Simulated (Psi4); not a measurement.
# GaHOF (SMILES [OH][Ga][F]) at UM06-L/def2-TZVP (sweep point 3)

What is the vertical ionisation energy of GaHOF at UM06-L/def2-TZVP (sweep point 3)? 

The calculation is run with Psi4 1.11.

4 further runs of the same task are left out: 4 set aside as unsound or not needed.

## (1) The molecule

GaHOF: 4 atoms, total charge 0, spin state doublet. SMILES: `[OH][Ga][F]`. The coordinates come from a PBE0-D4/def2-TZVP relaxation.

Bond lengths: O1–Ga2 1.795 Å, Ga2–F3 1.759 Å, O1–H4 0.961 Å. Angles: O1–Ga2–F3 114.7°, Ga2–O1–H4 113.8°.

## (2) A single-point energy at UM06-L/def2-TZVP (sweep point 3)

The input, job.py:

```python
import psi4

psi4.set_memory('1600 MB')
psi4.set_num_threads(1)
psi4.set_output_file('output.dat', False)

molecule = psi4.geometry("""
0 2
O     -1.75461071     0.11565124    -0.62984572
Ga     1.51631624     0.40496831     0.22185385
F      2.74029185    -2.16940559     1.93318983
H     -2.39692862     1.53502453    -1.56355940
units au
symmetry c1
""")

psi4.set_options({
    'reference': 'uks',
    'puream': True,
    'scf_type': 'pk',
    'dft_radial_points': 35,
    'dft_spherical_points': 110,
    'maxiter': 100,
})

e_tot, wfn = psi4.energy("m06-l/def2-TZVP", molecule=molecule, return_wfn=True)
print(f'm06-l/def2-TZVP energy: {e_tot:.10f} Eh')
for k, v in sorted(psi4.core.scalar_variables().items()):
    print(f'{k:45s} {v:18.10f}')
```

Started as:

```sh
$ python job.py
```

output.dat:

```text
[...]
  Running in c1 symmetry.
[...]
  Nuclear repulsion =  182.368867515126112
[...]
  Multiplicity = 2
[...]
  Nalpha       = 25
  Nbeta        = 24
[...]
    Number of basis functions: 116
[...]
   @UKS iter   1: -2098.63369246731372   -1.60234e+00   2.84663e-02 ADIIS/DIIS
[...]
   @UKS iter  12: -2100.54891386981353   -1.42954e-08   2.68887e-07 DIIS
[...]
   @S^2 Observed:                7.522774050E-01
[...]
    Orbital Energies [Eh]
    ---------------------
    Alpha Occupied:
       1A   -371.702259     2A    -45.880165     3A    -40.521877
       4A    -40.519704     5A    -40.518026     6A    -24.447100
       7A    -18.981044     8A     -5.516113     9A     -3.750307
      10A     -3.743341    11A     -3.739312    12A     -1.112715
      13A     -0.982022    14A     -0.768298    15A     -0.768082
      16A     -0.765429    17A     -0.759662    18A     -0.758572
      19A     -0.476026    20A     -0.401978    21A     -0.350058
      22A     -0.343937    23A     -0.338812    24A     -0.298695
      25A     -0.211860
    Alpha Virtual:
[...]
  @UKS Final Energy: -2100.54891386981353
   => Energetics <=
    Nuclear Repulsion Energy =            182.3688675151261123
    One-Electron Energy =               -3292.6413339401788107
    Two-Electron Energy =                1104.2631836643404313
    DFT Exchange-Correlation Energy =     -94.5396311091011938
    Empirical Dispersion Energy =           0.0000000000000000
    VV10 Nonlocal Energy =                  0.0000000000000000
    Total Energy =                      -2100.5489138698135321
[...]
 Multipole Moments:
 ------------------------------------------------------------------------------------
     Multipole            Electronic (a.u.)      Nuclear  (a.u.)        Total (a.u.)
 ------------------------------------------------------------------------------------
 L = 1.  Multiply by 2.5417464519 to convert [e a0] to [Debye]
 Dipole X            :          3.5449248           -3.6501635           -0.1052386
 Dipole Y            :          0.9771594            0.1154909            1.0926503
 Dipole Z            :          0.5785807           -1.1780786           -0.5994979
 Magnitude           :                                                    1.2507428
[...]
```

On the terminal:

```text
m06-l/def2-TZVP energy: -2100.5489138698 Eh
CURRENT ENERGY                                  -2100.5489138698
CURRENT REFERENCE ENERGY                        -2100.5489138698
DD SOLVATION ENERGY                                 0.0000000000
DFT FUNCTIONAL TOTAL ENERGY                     -2100.5489138698
DFT TOTAL ENERGY                                -2100.5489138698
DFT VV10 ENERGY                                     0.0000000000
DFT XC ENERGY                                     -94.5396311091
GRID ELECTRONS ALPHA                               25.0002052743
GRID ELECTRONS BETA                                24.0002692059
GRID ELECTRONS TOTAL                               49.0004744802
NUCLEAR REPULSION ENERGY                          182.3688675151
ONE-ELECTRON ENERGY                             -3292.6413339402
PCM POLARIZATION ENERGY                             0.0000000000
PE ENERGY                                           0.0000000000
SCF ITERATION ENERGY                            -2100.5489138698
SCF ITERATIONS                                     12.0000000000
SCF TOTAL ENERGY                                -2100.5489138698
TWO-ELECTRON ENERGY                              1104.2631836643
XC GRID RADIAL POINTS                              35.0000000000
XC GRID SPHERICAL POINTS                          110.0000000000
XC GRID TOTAL POINTS                            15039.0000000000
```

Wall time 5.4 s (1 thread of Intel Xeon 6975P-C (Granite Rapids), shared host); peak memory 0.68 GiB.

## (3) The singlet cation, same level

The input, fgaho.py:

```python
import psi4

psi4.set_memory('1600 MB')
psi4.set_num_threads(1)
psi4.core.set_output_file('psi4.out', False)

m = psi4.geometry("""
1 1
O     -1.75461071     0.11565124    -0.62984572
Ga     1.51631624     0.40496831     0.22185385
F      2.74029185    -2.16940559     1.93318983
H     -2.39692862     1.53502453    -1.56355940
units bohr
symmetry c1
""")

options = {'puream': True, 'scf_type': 'pk', 'dft_radial_points': 35, 'dft_spherical_points': 110}
psi4.set_options(options)

e = psi4.energy("m06-l/def2-TZVP", molecule=m)
print(f'm06-l/def2-TZVP energy: {e:.10f} Eh')
```

Started as:

```sh
$ python fgaho.py
```

psi4.out:

```text
[...]
  Running in c1 symmetry.
[...]
  Nuclear repulsion =  182.368867515126112
[...]
  Multiplicity = 1
[...]
  Nalpha       = 24
  Nbeta        = 24
[...]
    Number of basis functions: 116
[...]
   @RKS iter   1: -2098.48105552834249   -1.44970e+00   2.77143e-02 DIIS/ADIIS
[...]
   @RKS iter  12: -2100.21267054756345   -1.97228e-08   2.17099e-07 DIIS
[...]
    Orbital Energies [Eh]
    ---------------------
    Doubly Occupied:
       1A   -372.028744     2A    -46.203816     3A    -40.845828
       4A    -40.844430     5A    -40.840701     6A    -24.720957
       7A    -19.263564     8A     -5.839219     9A     -4.072006
      10A     -4.069000    11A     -4.059003    12A     -1.367728
      13A     -1.241209    14A     -1.089411    15A     -1.089162
      16A     -1.082600    17A     -1.076596    18A     -1.074898
      19A     -0.735505    20A     -0.657919    21A     -0.604805
      22A     -0.594400    23A     -0.590078    24A     -0.552827
[...]
  @RKS Final Energy: -2100.21267054756345
   => Energetics <=
    Nuclear Repulsion Energy =            182.3688675151261123
    One-Electron Energy =               -3278.0418653068340973
    Two-Electron Energy =                1089.6789300606988036
    DFT Exchange-Correlation Energy =     -94.2186028165542524
    Empirical Dispersion Energy =           0.0000000000000000
    VV10 Nonlocal Energy =                  0.0000000000000000
    Total Energy =                      -2100.2126705475634481
[...]
 Multipole Moments:
 ------------------------------------------------------------------------------------
     Multipole            Electronic (a.u.)      Nuclear  (a.u.)        Total (a.u.)
 ------------------------------------------------------------------------------------
 L = 1.  Multiply by 2.5417464519 to convert [e a0] to [Debye]
 Dipole X            :          3.6776369           -3.6501635            0.0274734
 Dipole Y            :          1.6802290            0.1154909            1.7957199
 Dipole Z            :          0.2542386           -1.1780786           -0.9238400
 Magnitude           :                                                    2.0196151
[...]
```

The script printed:

```text
m06-l/def2-TZVP energy: -2100.2126705476 Eh
```

Wall time 4.5 s (1 thread of Intel Xeon 6975P-C (Granite Rapids), shared host); peak memory 0.66 GiB.

## (4) Outcome

Level: UM06-L/def2-TZVP (sweep point 3).

```
                                          quantity           value
                       doublet GaHOF: total energy  -2100.54891 Eh
                      doublet GaHOF: dipole moment          3.18 D
 doublet GaHOF: HOMO energy (highest over α and β)        -5.77 eV
  doublet GaHOF: LUMO energy (lowest over α and β)        -4.72 eV
                               doublet GaHOF: ⟨S²⟩           0.752
                      singlet cation: total energy  -2100.21267 Eh
                       singlet cation: HOMO energy       -15.04 eV
                       singlet cation: LUMO energy       -12.65 eV
                     singlet cation: HOMO–LUMO gap         2.39 eV
vertical ionisation energy (to the singlet cation)        9.150 eV
```

The vertical ionisation energy comes to 9.15 eV (883 kJ/mol). Only the singlet of the ionised species was computed; a triplet could lie lower.
